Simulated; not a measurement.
# Hf4Br: one candidate of a structure search, part 2 of 3

Aim: relax a trial structure of Hf4Br and see where it ends.

DFT PBE, scalar-relativistic, plane waves, PAW. The steps go on from the part before.

**3. Coarse relaxation**

Edit input.yaml of step 2 so:

```diff
@@ -24 +24,6 @@
   eigenvalues: true
+relax:
+  adjacent_minimum: "off"
+  f_tol: 0.04
+  max_steps: 70
+  cell: { stress_tol: 0.4 }
```

On the command line:

```bash
$ dft run input.yaml --threads 1 --pin off --max-ram 2048MiB --backend cpu --events-out ev --progress --plain --runs-dir out
```

Log:

```text
Warning: RAYON_NUM_THREADS=1 ignored (pool sized by the plan → 1); use --threads N
Engine: dft, aarch64-unknown-linux-gnu
Pseudopotentials: kind: paw
Pseudopotential: Hf, paw, valence charge 26, recommended cutoff 420 eV (normal), Hf.paw
Pseudopotential: Br, paw, valence charge 7, recommended cutoff 420 eV (normal), Br.paw
Functional definition: PBE
  parameter kappa = 0.804
  parameter beta = 0.06672455060314922
  exchange = pbe_x(kappa = kappa, mu = beta*pi^2/3)
  correlation = pbe_c(beta = beta)
Crystal: 5 atoms, lattice volume = 135.915 Å³
Basis set: ecut = 420 eV, 2701 PW (Γ), exchange–correlation on 64×64×90 points (8 copies of the dense FFT grid, shifted against one another)
Bands: 67, of which v1, the nominal top of the filled ones, is band 56 counted from 1 (55 counted from 0)
Symmetry: 16 space group operations
Space group: P4/mmm (ITA 123), of the structure as read, at distance tolerance 5.1e-5 Å
k-points: 18 of 64
Non-local potential: Hf, projectors of the file, l = 0: 3, l = 1: 2, l = 2: 2, l = 3: 3
Non-local potential: Br, projectors of the file, l = 0: 2, l = 1: 2, l = 2: 2
PAW form: soft (Blöchl's): semilocal exchange-correlation on the pseudo side does not see the compensation charge
PAW one-centre angular grid: Hf, 590 points (default); XC on 64 Gauss nodes
PAW one-centre angular grid: Br, 110 points (default); XC on 64 Gauss nodes
Initial density: superposition of atomic densities (neutral atoms: chi_scale 0, normalization atom), corrected by the library's trained network
Initial wavefunctions: pseudopotential atomic-orbital guess
Functional: x = pbe(κ = 0.804, μ = 0.2195149727645171), c = pbe(β = 0.06672455060314922)
SCF iter   1: F=—  HF=-65664.132561 eV  |F-HF|=—  |Δ(HF+E_count)|=         —  Δρ=4.79e-3  dr2=1.07e-1  ethr=1.77e-3  ⟨swp⟩=5.8  Hψ=3858  notcnv=0
preconditioner: auto → Kerker (q_TF=auto, 2.638 Å⁻¹)  [metal: Δε(μ)=0.050 eV  Ē_g=16.823 eV  σ=0.100 eV  W_gap=0.27  n_scr=36 (ndim 8)  ℏωp=32.3 eV  f_vac=0.000  D(μ)=6.12/eV (n_scr^D=48)]
SCF iter   2: F=—  HF=-65664.124939 eV  |F-HF|=—  |Δ(HF+E_count)|=   7.62e-3  Δρ=3.15e-3  dr2=5.50e-2  ethr=9.63e-5  ⟨swp⟩=1.2  Hψ=1407  notcnv=0  defer=1
SCF iter   3: F=—  HF=-65664.116280 eV  |F-HF|=—  |Δ(HF+E_count)|=   8.66e-3  Δρ=8.47e-4  dr2=1.39e-3  ethr=4.96e-5  ⟨swp⟩=2.0  Hψ=1330  notcnv=0  defer=1
SCF iter   4: F=—  HF=-65664.116132 eV  |F-HF|=—  |Δ(HF+E_count)|=   1.48e-4  Δρ=2.95e-4  dr2=3.16e-4  ethr=1.25e-6  ⟨swp⟩=2.0  Hψ=1832  notcnv=0  defer=1
SCF iter   5: F=—  HF=-65664.116143 eV  |F-HF|=—  |Δ(HF+E_count)|=   1.13e-5  Δρ=2.27e-4  dr2=8.35e-5  ethr=2.84e-7  ⟨swp⟩=2.1  Hψ=2146  notcnv=0  defer=1
SCF iter   6: F=—  HF=-65664.115997 eV  |F-HF|=—  |Δ(HF+E_count)|=   1.46e-4  Δρ=8.34e-5  dr2=1.08e-5  ethr=7.52e-8  ⟨swp⟩=2.3  Hψ=2183  notcnv=0  defer=9
SCF iter   7: F=—  HF=-65664.116096 eV  |F-HF|=—  |Δ(HF+E_count)|=   9.90e-5  Δρ=2.29e-5  dr2=1.27e-6  ethr=9.75e-9  ⟨swp⟩=2.1  Hψ=2212  notcnv=0  defer=9
SCF iter   8: F=—  HF=-65664.116096 eV  |F-HF|=—  |Δ(HF+E_count)|=   1.18e-7  Δρ=6.73e-6  dr2=8.75e-8  ethr=9.01e-11  ⟨swp⟩=9.6  Hψ=6491  notcnv=0
SCF iter   9: F=-65664.116096 eV  HF=-65664.116096 eV  |F-HF|=8.09e-9  |Δ(HF+E_count)|=   3.43e-9  Δρ=2.42e-6  dr2=1.81e-8  ethr=7.89e-11  ⟨swp⟩=4.4  Hψ=4236  notcnv=0
SCF 1 converged in 9 iterations: F = -65664.116096 eV  dr2 = 1.81e-8
relax step   1: F+E_penalty+E_count = -65664.11609558 eV  Δ(F+E_penalty+E_count) = +0.000e0 eV  max|allowed force component| = 5.398e-1 eV/Å  Δτ_max = 0.0000 Å  P = -6.971 GPa  Ω = 135.915 Å³  (9 SCF iters, dr2 threshold 1.00e-7 eV, accepted)
Crystal: 5 atoms, lattice volume = 116.898 Å³
Basis set: ecut = 420 eV, 2277 PW (Γ), exchange–correlation on 64×64×90 points (8 copies of the dense FFT grid, shifted against one another)
Initial density: handed on by an earlier stage of this run
Initial wavefunctions: those handed on with the density
SCF iter   1: F=—  HF=-65665.461688 eV  |F-HF|=—  |Δ(HF+E_count)|=         —  Δρ=2.79e-2  dr2=5.00e0  ethr=3.10e-3  ⟨swp⟩=7.7  Hψ=4881  notcnv=0  defer=2
preconditioner: auto → Kerker (q_TF=auto, 2.705 Å⁻¹)  [metal: Δε(μ)=0.015 eV  Ē_g=16.865 eV  σ=0.100 eV  W_gap=0.09  n_scr=36 (ndim 8)  ℏωp=34.9 eV  f_vac=0.000  D(μ)=8.75/eV (n_scr^D=106)]
SCF iter   2: F=—  HF=-65664.967593 eV  |F-HF|=—  |Δ(HF+E_count)|=   4.94e-1  Δρ=1.71e-2  dr2=2.15e0  ethr=3.10e-3  ⟨swp⟩=2.0  Hψ=1523  notcnv=0  defer=70
SCF iter   3: F=—  HF=-65664.603172 eV  |F-HF|=—  |Δ(HF+E_count)|=   3.64e-1  Δρ=3.06e-3  dr2=1.61e-2  ethr=1.93e-3  ⟨swp⟩=2.8  Hψ=1506  notcnv=0  defer=71
SCF iter   4: F=—  HF=-65664.605952 eV  |F-HF|=—  |Δ(HF+E_count)|=   2.78e-3  Δρ=2.25e-3  dr2=5.92e-3  ethr=1.45e-5  ⟨swp⟩=3.0  Hψ=2898  notcnv=0  defer=65
SCF iter   5: F=—  HF=-65664.597408 eV  |F-HF|=—  |Δ(HF+E_count)|=   8.54e-3  Δρ=7.10e-4  dr2=9.08e-4  ethr=5.34e-6  ⟨swp⟩=2.5  Hψ=2233  notcnv=0  defer=65
SCF iter   6: F=—  HF=-65664.597328 eV  |F-HF|=—  |Δ(HF+E_count)|=   8.01e-5  Δρ=2.17e-4  dr2=8.86e-5  ethr=8.18e-7  ⟨swp⟩=2.0  Hψ=1476  notcnv=0  defer=65
SCF iter   7: F=—  HF=-65664.597302 eV  |F-HF|=—  |Δ(HF+E_count)|=   2.61e-5  Δρ=7.93e-5  dr2=1.08e-5  ethr=7.98e-8  ⟨swp⟩=2.2  Hψ=1922  notcnv=0  defer=65
SCF iter   8: F=—  HF=-65664.597299 eV  |F-HF|=—  |Δ(HF+E_count)|=   2.98e-6  Δρ=1.73e-5  dr2=6.53e-7  ethr=9.71e-9  ⟨swp⟩=2.0  Hψ=1866  notcnv=0  defer=65
SCF iter   9: F=-65664.597299 eV  HF=-65664.597299 eV  |F-HF|=1.80e-7  |Δ(HF+E_count)|=   1.87e-7  Δρ=7.87e-6  dr2=1.51e-7  ethr=4.50e-10  ⟨swp⟩=11.4  Hψ=5878  notcnv=0
SCF 2 converged in 9 iterations: F = -65664.597299 eV  dr2 = 1.51e-7
relax step   2: F+E_penalty+E_count = -65664.59729903 eV  Δ(F+E_penalty+E_count) = -4.812e-1 eV  max|allowed force component| = 7.969e-1 eV/Å  Δτ_max = 0.1471 Å  P = +1.689 GPa  Ω = 116.898 Å³  energy of the carried Pulay correction = +3.410e-3 eV  (9 SCF iters, dr2 threshold 5.00e-7 eV, accepted)
Crystal: 5 atoms, lattice volume = 119.472 Å³
Basis set: ecut = 420 eV, 2317 PW (Γ), exchange–correlation on 64×64×90 points (8 copies of the dense FFT grid, shifted against one another)
iter 1 solved again at ethr=5.90e-4 eV; its pass at ethr=3.10e-3 eV (dr2=6.54e-1 eV) is discarded
SCF iter   1: F=—  HF=-65664.832728 eV  |F-HF|=—  |Δ(HF+E_count)|=         —  Δρ=1.14e-2  dr2=6.66e-1  ethr=5.90e-4  ⟨swp⟩=1.2  Hψ=6127  notcnv=0
preconditioner: auto → Kerker (q_TF=auto, 2.695 Å⁻¹)  [metal: Δε(μ)=0.060 eV  Ē_g=16.886 eV  σ=0.100 eV  W_gap=0.33  n_scr=36 (ndim 8)  ℏωp=34.5 eV  f_vac=0.000  D(μ)=2.87/eV (n_scr^D=20)]
SCF iter   2: F=—  HF=-65664.760895 eV  |F-HF|=—  |Δ(HF+E_count)|=   7.18e-2  Δρ=7.28e-3  dr2=3.06e-1  ethr=5.90e-4  ⟨swp⟩=2.0  Hψ=1410  notcnv=0
SCF iter   3: F=—  HF=-65664.706271 eV  |F-HF|=—  |Δ(HF+E_count)|=   5.46e-2  Δρ=1.83e-3  dr2=6.27e-3  ethr=2.75e-4  ⟨swp⟩=3.2  Hψ=2183  notcnv=0
SCF iter   4: F=—  HF=-65664.700120 eV  |F-HF|=—  |Δ(HF+E_count)|=   6.15e-3  Δρ=1.15e-3  dr2=2.61e-3  ethr=5.65e-6  ⟨swp⟩=2.0  Hψ=2377  notcnv=0  defer=1
SCF iter   5: F=—  HF=-65664.699659 eV  |F-HF|=—  |Δ(HF+E_count)|=   4.62e-4  Δρ=4.05e-4  dr2=3.22e-4  ethr=2.35e-6  ⟨swp⟩=3.0  Hψ=1957  notcnv=0  defer=1
SCF iter   6: F=—  HF=-65664.699474 eV  |F-HF|=—  |Δ(HF+E_count)|=   1.84e-4  Δρ=1.20e-4  dr2=2.73e-5  ethr=2.90e-7  ⟨swp⟩=2.0  Hψ=1893  notcnv=0  defer=1
SCF iter   7: F=—  HF=-65664.699474 eV  |F-HF|=—  |Δ(HF+E_count)|=   3.24e-7  Δρ=4.63e-5  dr2=3.04e-6  ethr=2.46e-8  ⟨swp⟩=2.0  Hψ=2028  notcnv=0  defer=1
SCF iter   8: F=-65664.699473 eV  HF=-65664.699473 eV  |F-HF|=4.05e-7  |Δ(HF+E_count)|=   9.85e-7  Δρ=1.47e-5  dr2=2.96e-7  ethr=4.50e-10  ⟨swp⟩=9.7  Hψ=6541  notcnv=0
SCF 3 converged in 8 iterations: F = -65664.699473 eV  dr2 = 2.96e-7
relax step   3: F+E_penalty+E_count = -65664.69947278 eV  Δ(F+E_penalty+E_count) = -1.022e-1 eV  max|allowed force component| = 3.905e-1 eV/Å  Δτ_max = 0.0632 Å  P = -0.134 GPa  Ω = 119.472 Å³  energy of the carried Pulay correction = +2.919e-3 eV  (8 SCF iters, dr2 threshold 5.00e-7 eV, accepted)
Crystal: 5 atoms, lattice volume = 119.463 Å³
Basis set: ecut = 420 eV, 2309 PW (Γ), exchange–correlation on 64×64×90 points (8 copies of the dense FFT grid, shifted against one another)
iter 1 solved again at ethr=1.25e-4 eV; its pass at ethr=3.10e-3 eV (dr2=1.39e-1 eV) is discarded
SCF iter   1: F=—  HF=-65664.749453 eV  |F-HF|=—  |Δ(HF+E_count)|=         —  Δρ=4.91e-3  dr2=1.36e-1  ethr=1.25e-4  ⟨swp⟩=1.1  Hψ=4670  notcnv=0
preconditioner: auto → Kerker (q_TF=auto, 2.695 Å⁻¹)  [metal: Δε(μ)=0.089 eV  Ē_g=16.884 eV  σ=0.100 eV  W_gap=0.44  n_scr=36 (ndim 8)  ℏωp=34.5 eV  f_vac=0.000  D(μ)=4.29/eV (n_scr^D=36)]
SCF iter   2: F=—  HF=-65664.736647 eV  |F-HF|=—  |Δ(HF+E_count)|=   1.28e-2  Δρ=3.07e-3  dr2=6.23e-2  ethr=1.23e-4  ⟨swp⟩=1.2  Hψ=1210  notcnv=0
preconditioner: auto → Resta (q_TF=auto, 2.695 Å⁻¹)  ε∞=5.2  [insulator: Δε(μ)=0.121 eV  Ē_g=16.882 eV  σ=0.100 eV  W_gap=0.55  n_scr=36 (ndim 8)  ℏωp=34.5 eV  f_vac=0.000  D(μ)=4.21/eV (n_scr^D=36)  ε∞_Penn≈5.2]
SCF iter   3: F=—  HF=-65664.726091 eV  |F-HF|=—  |Δ(HF+E_count)|=   1.06e-2  Δρ=5.31e-4  dr2=2.99e-4  ethr=5.61e-5  ⟨swp⟩=2.0  Hψ=1550  notcnv=0
SCF iter   4: F=—  HF=-65664.726005 eV  |F-HF|=—  |Δ(HF+E_count)|=   8.64e-5  Δρ=1.25e-4  dr2=3.78e-5  ethr=2.70e-7  ⟨swp⟩=2.1  Hψ=2204  notcnv=0
SCF iter   5: F=—  HF=-65664.726000 eV  |F-HF|=—  |Δ(HF+E_count)|=   4.75e-6  Δρ=5.17e-5  dr2=3.03e-6  ethr=3.40e-8  ⟨swp⟩=2.0  Hψ=1380  notcnv=0
SCF iter   6: F=-65664.726000 eV  HF=-65664.726000 eV  |F-HF|=9.90e-10  |Δ(HF+E_count)|=   1.35e-8  Δρ=7.78e-6  dr2=7.95e-8  ethr=4.50e-10  ⟨swp⟩=7.9  Hψ=6400  notcnv=0
SCF 4 converged in 6 iterations: F = -65664.726000 eV  dr2 = 7.95e-8
relax step   4: F+E_penalty+E_count = -65664.72599976 eV  Δ(F+E_penalty+E_count) = -2.653e-2 eV  max|allowed force component| = 9.746e-2 eV/Å  Δτ_max = 0.0309 Å  P = -0.298 GPa  Ω = 119.463 Å³  energy of the carried Pulay correction = +2.921e-3 eV  (6 SCF iters, dr2 threshold 5.00e-7 eV, accepted)
Crystal: 5 atoms, lattice volume = 118.986 Å³
iter 1 solved again at ethr=1.36e-5 eV; its pass at ethr=3.10e-3 eV (dr2=1.51e-2 eV) is discarded
SCF iter   1: F=—  HF=-65664.730922 eV  |F-HF|=—  |Δ(HF+E_count)|=         —  Δρ=1.46e-3  dr2=1.48e-2  ethr=1.36e-5  ⟨swp⟩=1.9  Hψ=5160  notcnv=0
preconditioner: auto → Resta (q_TF=auto, 2.697 Å⁻¹)  ε∞=5.2  [insulator: Δε(μ)=0.114 eV  Ē_g=16.880 eV  σ=0.100 eV  W_gap=0.52  n_scr=36 (ndim 8)  ℏωp=34.5 eV  f_vac=0.000  D(μ)=4.19/eV (n_scr^D=36)  ε∞_Penn≈5.2]
SCF iter   2: F=—  HF=-65664.728602 eV  |F-HF|=—  |Δ(HF+E_count)|=   2.32e-3  Δρ=5.64e-4  dr2=1.09e-3  ethr=1.34e-5  ⟨swp⟩=2.0  Hψ=1335  notcnv=0
SCF iter   3: F=—  HF=-65664.728444 eV  |F-HF|=—  |Δ(HF+E_count)|=   1.58e-4  Δρ=1.76e-4  dr2=2.33e-5  ethr=9.80e-7  ⟨swp⟩=2.1  Hψ=1903  notcnv=0
SCF iter   4: F=—  HF=-65664.728443 eV  |F-HF|=—  |Δ(HF+E_count)|=   8.07e-7  Δρ=6.73e-5  dr2=4.49e-6  ethr=2.10e-8  ⟨swp⟩=2.0  Hψ=2212  notcnv=0
SCF iter   5: F=—  HF=-65664.728438 eV  |F-HF|=—  |Δ(HF+E_count)|=   4.70e-6  Δρ=3.28e-5  dr2=1.10e-6  ethr=4.04e-9  ⟨swp⟩=2.0  Hψ=2206  notcnv=0
SCF iter   6: F=—  HF=-65664.728439 eV  |F-HF|=—  |Δ(HF+E_count)|=   9.85e-8  Δρ=1.66e-5  dr2=7.27e-7  ethr=4.50e-10  ⟨swp⟩=7.4  Hψ=6139  notcnv=0
SCF iter   7: F=-65664.728438 eV  HF=-65664.728438 eV  |F-HF|=5.81e-8  |Δ(HF+E_count)|=   1.26e-7  Δρ=5.51e-6  dr2=6.92e-8  ethr=4.50e-10  ⟨swp⟩=5.7  Hψ=4652  notcnv=0
SCF 5 converged in 7 iterations: F = -65664.728438 eV  dr2 = 6.92e-8
relax step   5: F+E_penalty+E_count = -65664.72843832 eV  Δ(F+E_penalty+E_count) = -2.439e-3 eV  max|allowed force component| = 9.056e-3 eV/Å  Δτ_max = 0.0080 Å  P = -0.037 GPa  Ω = 118.986 Å³  energy of the carried Pulay correction = +3.011e-3 eV  (7 SCF iters, dr2 threshold 5.00e-7 eV, accepted)
Basis set: ecut = 420 eV, 2309 PW (Γ), exchange–correlation on 60×60×90 points (8 copies of the dense FFT grid, shifted against one another)
Initial wavefunctions: pseudopotential atomic-orbital guess (no wavefunctions were taken with the density)
iter 1 solved again at ethr=1.09e-7 eV; its pass at ethr=3.10e-3 eV (dr2=1.21e-4 eV) is discarded
SCF iter   1: F=—  HF=-65664.725753 eV  |F-HF|=—  |Δ(HF+E_count)|=         —  Δρ=1.10e-4  dr2=1.88e-6  ethr=1.09e-7  ⟨swp⟩=4.1  Hψ=7875  notcnv=0
preconditioner: auto → Resta (q_TF=auto, 2.697 Å⁻¹)  ε∞=5.2  [insulator: Δε(μ)=0.136 eV  Ē_g=16.879 eV  σ=0.100 eV  W_gap=0.56  n_scr=36 (ndim 8)  ℏωp=34.5 eV  f_vac=0.000  D(μ)=4.11/eV (n_scr^D=36)  ε∞_Penn≈5.2]
SCF iter   2: F=—  HF=-65664.725892 eV  |F-HF|=—  |Δ(HF+E_count)|=   1.40e-4  Δρ=8.56e-5  dr2=4.19e-6  ethr=1.70e-9  ⟨swp⟩=3.3  Hψ=2840  notcnv=0
SCF iter   3: F=—  HF=-65664.725892 eV  |F-HF|=—  |Δ(HF+E_count)|=   4.47e-7  Δρ=4.45e-5  dr2=7.95e-7  ethr=1.70e-9  ⟨swp⟩=2.0  Hψ=2209  notcnv=0
SCF iter   4: F=—  HF=-65664.725892 eV  |F-HF|=—  |Δ(HF+E_count)|=   4.28e-7  Δρ=7.89e-6  dr2=2.30e-8  ethr=7.16e-10  ⟨swp⟩=2.3  Hψ=2130  notcnv=0
iter 5 did not close the SCF: its close was put off for the readings that it lacked (scf_convergence_deferred on its scf_iter line)
SCF iter   5: F=-65664.725892 eV  HF=-65664.725892 eV  |F-HF|=4.95e-10  |Δ(HF+E_count)|=   1.92e-8  Δρ=1.53e-6  dr2=9.99e-10  ethr=2.07e-11  ⟨swp⟩=2.1  Hψ=2212  notcnv=0
SCF iter   6: F=-65664.725892 eV  HF=-65664.725892 eV  |F-HF|=4.37e-11  |Δ(HF+E_count)|=  6.40e-10  Δρ=3.12e-7  dr2=8.68e-11  ethr=1.00e-12  ⟨swp⟩=3.9  Hψ=5242  notcnv=0
SCF 6 converged in 6 iterations: F = -65664.725892 eV  dr2 = 8.68e-11
relax step   6: F+E_penalty+E_count = -65664.72589229 eV  Δ(F+E_penalty+E_count) = +2.546e-3 eV  max|allowed force component| = 9.576e-3 eV/Å  Δτ_max = 0.0000 Å  P = -0.049 GPa  Ω = 118.986 Å³  stress off target by 5.44e-2 GPa  SCF on the basis re-selected at this cell (its energy is not comparable with the rows above)  (6 SCF iters)
basis re-selected at this cell: Δ(F+E_penalty+E_count) = +2.546e-3 eV, ΔP = -0.012 GPa vs the last step (what re-selecting the basis moved, of the pressure what is left beyond the Pulay correction that the steps carried, after the strain that the cell walked since its last selection, with what the two solves' SCF thresholds leave and, on support functions, any second-order correction that the steps lacked; it is no measure of the basis error at this ecutwfc). The dense FFT grid was sized anew with the basis: this SCF ran on 30×30×45 points, the steps before it on 32×32×45, so part of this shift can come from that change (see relax.cell in the input reference). This SCF's stress stands 5.44e-2 GPa from its target on what of the cell is left free (relax.cell.stress_tol is 4.00e-1 GPa) and its largest allowed force component is 9.58e-3 eV/Å (relax.f_tol is 4.00e-2 eV/Å): within both
SCF converged after 6 iterations
Free energy (F): -65664.725892 eV
Harris-Foulkes:  -65664.725892 eV  (|F-HF|=4.37e-11)
Internal energy: -65664.705352 eV  (E = F + TS)
E sigma→0 (E₀):  -65664.715622 eV
Entropy (-TS):   -0.020541 eV (-4.108 meV/atom)
Fermi energy:    16.715026 eV
--- Per-component energies (eV) ---
  E_band       = -173.865048
  E_kinetic    = 1835.997215
  E_local      = -23294.587585  (includes V_loc(G=0)·N_el)
  E_nonlocal   = -4908.029601
  E_hartree    = 10840.994559
  E_xc         = -1464.296401
  E_vxc        = -1168.165361  (∫ρ·V_xc dr)
  E_paw        = -29956.867602  (= ΣΔE_a)
  E_vpaw       = 5678.931235  (= ΣTr[D̂ρ^β])
  E_aug_tail   = -0.000005  (compensation charges beyond the density's cutoff)
  E_ewald      = -18717.915932
  E_smearing   = -0.020541  (= −TS)
  E_closure    = -0.000000  (closes the sum)
  Σ components = -65664.725892   (vs F -65664.725892, Δ=0.00e0)
--- Forces (eV/Å), atoms counted from 1 ---
  atom   1  Hf     0.00000000     0.00000000     0.00957638
  atom   2  Hf     0.00000000     0.00000000    -0.00957638
  atom   3  Hf     0.00000000     0.00000000    -0.00957638
  atom   4  Hf     0.00000000     0.00000000     0.00957638
  atom   5  Br     0.00000000     0.00000000     0.00000000
  max |Σ_I F_I| component: 1.39e-17 eV/Å
--- Stress (GPa, compression-positive) ---
       -0.054421       0.000000       0.000000
        0.000000      -0.054421       0.000000
        0.000000       0.000000      -0.037928
  P = ⅓ Tr σ = -0.0489 GPa (-0.489 kbar)
--- Band table (eV; the first three rows and the last of 18) ---
  k-point 0: bands = ["-45.5205", "-45.4934", "-45.4527", "-45.4266", "-14.5588", "-14.4516", "-14.4516", "-14.3880", "-14.3880", "-14.3789", "-14.0461", "-13.9257", "-13.8763", "-13.8763", "-13.8321", "-13.8321", "-2.3152", "4.4757", "4.4880", "4.4880", "4.4952", "4.5064", "4.5099", "4.5163", "4.5213", "4.5232", "4.5232", "4.5243", "4.5259", "4.5259", "4.5422", "4.5445", "4.5445", "4.5519", "4.5571", "4.5571", "4.5627", "4.5627", "4.5641", "4.5695", "4.5724", "4.5724", "4.5837", "4.5894", "4.5894", "8.1453", "9.3124", "9.3124", "11.4261", "13.7316", "14.3534", "14.9392", "15.1482", "15.2887", "15.7205", "16.8506", "16.8506", "17.8382", "18.0225", "18.0225", "18.1525", "19.2688", "19.2688", "21.2714", "21.2714", "21.5260", "22.0577"]
  k-point 1: bands = ["-45.5189", "-45.4950", "-45.4511", "-45.4281", "-14.5068", "-14.4444", "-14.4444", "-14.3953", "-14.3953", "-14.3395", "-14.1031", "-13.9679", "-13.8725", "-13.8725", "-13.8360", "-13.8360", "-2.3045", "4.4649", "4.4930", "4.4930", "4.5064", "4.5082", "4.5116", "4.5186", "4.5186", "4.5186", "4.5195", "4.5232", "4.5280", "4.5280", "4.5426", "4.5426", "4.5455", "4.5475", "4.5575", "4.5575", "4.5610", "4.5610", "4.5646", "4.5691", "4.5745", "4.5745", "4.5780", "4.5867", "4.5867", "8.0218", "9.3408", "9.3408", "11.8706", "13.8895", "13.9965", "15.0396", "15.4541", "15.5893", "15.6922", "16.3942", "16.3942", "17.6152", "17.7550", "18.4575", "18.4575", "19.8038", "19.9256", "19.9256", "20.4947", "20.4947", "21.8217"]
  k-point 2: bands = ["-45.5169", "-45.4970", "-45.4494", "-45.4299", "-14.4338", "-14.4338", "-14.4333", "-14.4060", "-14.4060", "-14.2882", "-14.1815", "-14.0220", "-13.8676", "-13.8676", "-13.8409", "-13.8409", "-2.2939", "4.4576", "4.5025", "4.5025", "4.5094", "4.5094", "4.5110", "4.5138", "4.5145", "4.5166", "4.5215", "4.5218", "4.5308", "4.5308", "4.5399", "4.5399", "4.5418", "4.5506", "4.5587", "4.5587", "4.5588", "4.5588", "4.5651", "4.5685", "4.5706", "4.5782", "4.5782", "4.5824", "4.5824", "7.9119", "9.3698", "9.3698", "12.6862", "13.0760", "14.3318", "15.2981", "15.3006", "15.6267", "16.0825", "16.0825", "16.9259", "17.2244", "17.3830", "17.7501", "19.1574", "19.1574", "19.4900", "19.4900", "21.0486", "21.0486", "21.6299"]
  k-point 17: bands = ["-45.4828", "-45.4828", "-45.4631", "-45.4631", "-14.6076", "-14.6022", "-14.4059", "-14.3689", "-14.3568", "-14.3568", "-14.0919", "-14.0919", "-13.9056", "-13.8809", "-13.7454", "-13.7181", "-2.1054", "4.4885", "4.4953", "4.4953", "4.4976", "4.4976", "4.5017", "4.5141", "4.5154", "4.5179", "4.5227", "4.5228", "4.5246", "4.5246", "4.5334", "4.5334", "4.5354", "4.5355", "4.5373", "4.5527", "4.5543", "4.5543", "4.5666", "4.5666", "4.5676", "4.6014", "4.6032", "4.6048", "4.6061", "8.7410", "8.7410", "9.2062", "14.0138", "14.0138", "14.5799", "14.8200", "14.9791", "16.0412", "16.0412", "17.0305", "17.0305", "18.5492", "18.5761", "18.6130", "18.6130", "18.8572", "18.8572", "19.5962", "20.0128", "20.0425", "20.4866"]
--- Relaxed structure (5 steps of the walk, 5 accepted, 1 SCFs on fresh bases) ---
  F+E_penalty+E_count = -65664.72589229 eV   max|allowed force component| = 9.576e-3 eV/Å   (the final SCF, on the basis selected at the relaxed cell)
  cell:  # Å, volume = 118.9858 Å³
    - [4.308005763774689, -6.219805880773744e-33, 0.0]
    - [-6.219805880773744e-33, 4.308005763774689, 0.0]
    - [0.0, 0.0, 6.411248593295889]
  atoms:
    - { symbol: Hf, position: [0.5, -2.606843403479119e-34, 0.26896978960245277] }
    - { symbol: Hf, position: [-9.081906050830486e-34, 0.5, 0.7310302103975472] }
    - { symbol: Hf, position: [0.5, -1.7659261765503713e-34, 0.7310302103975472] }
    - { symbol: Hf, position: [-4.0364026892579945e-34, 0.5, 0.26896978960245277] }
    - { symbol: Br, position: [8.577355714673237e-34, -5.045503361572491e-35, 4.284676217635641e-19] }
```

It took 2.2 min on 1 thread of Arm Neoverse N1, shared host; peak memory 0.45 GiB.

Relaxation path:

| step | energy from step 1 (eV/cell) | largest force component (eV/Å) | pressure (GPa) | volume (Å³) |
| --- | --- | --- | --- | --- |
| 1 | 0.0000 | 0.5398 | -6.97 | 135.91 |
| 2 | -0.4812 | 0.7969 | 1.69 | 116.90 |
| 3 | -0.5834 | 0.3905 | -0.13 | 119.47 |
| 4 | -0.6099 | 0.0975 | -0.30 | 119.46 |
| 5 | -0.6123 | 0.0091 | -0.04 | 118.99 |
| 6 | -0.6098 | 0.0096 | -0.05 | 118.99 |

Step 1 is the start. Step 6 repeats the geometry before it on a plane-wave basis chosen anew for that cell, so its energy need not be comparable with the rows above.

|  | before | after | change |
| --- | --- | --- | --- |
| a (Å) | 4.581 | 4.308 | -5.9 % |
| b (Å) | 4.581 | 4.308 | -5.9 % |
| c (Å) | 6.478 | 6.411 | -1.0 % |
| volume (Å³/atom) | 27.18 | 23.80 | -12.5 % |
| shortest distance (Å) | 2.805 | 2.759 | -1.6 % |
| space group (0.01 Å) | P4/mmm | P4/mmm | same |

Forces and stress were held to the start's 16 operations: a distortion of lower symmetry was not tested.

[end of part 2 of 3]
